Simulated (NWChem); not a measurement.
# Ionisation of morpholine (C4H9NO)

SMILES: C1COCCN1
```xyz
15

C     -0.7172     0.1836     1.1965
C      0.7569    -0.1828     1.1623
O      1.3749     0.3082     0.0000
C      0.7569    -0.1828    -1.1623
C     -0.7172     0.1836    -1.1965
N     -1.3499    -0.3317     0.0000
H     -0.7976     1.2904     1.2907
H     -1.1871    -0.2620     2.0883
H      0.8541    -1.2870     1.2113
H      1.2908     0.2523     2.0204
H      0.8541    -1.2870    -1.2113
H      1.2908     0.2523    -2.0204
H     -1.1871    -0.2620    -2.0883
H     -0.7976     1.2904    -1.2907
H     -2.3473    -0.1411     0.0000
```
Charge 0, spin multiplicity 1.

The numbers come from NWChem runs, not from measurements. The geometry was optimised at PBE0/def2-SVP, with no frequency check, so it may be a saddle point. It is one conformer; others weren't searched.

Basis set: def2-SVP. The species with one electron less has spin multiplicity 2 and keeps the geometry of the parent. Δ marks differences of total energies (open shells unrestricted; coupled cluster on restricted open-shell references). −ε marks an orbital energy of the parent. That orbital need not have the symmetry of the hole or added electron in the Δ rows.

The correlated methods keep 6 core orbitals frozen. The stability of the SCF solutions was not checked.

Task: Order these methods by the first vertical ionisation energy they give, lowest first: −ε(HOMO) of HF, evGW0@PBE0, ΔPBE, −ε(HOMO) of r2SCAN, ΔB2PLYP, −ε(HOMO) of PBE.

Result: −ε(HOMO) of PBE (4.87 eV), −ε(HOMO) of r2SCAN (5.18 eV), ΔPBE (8.11 eV), evGW0@PBE0 (8.34 eV), ΔB2PLYP (8.67 eV), −ε(HOMO) of HF (10.05 eV)
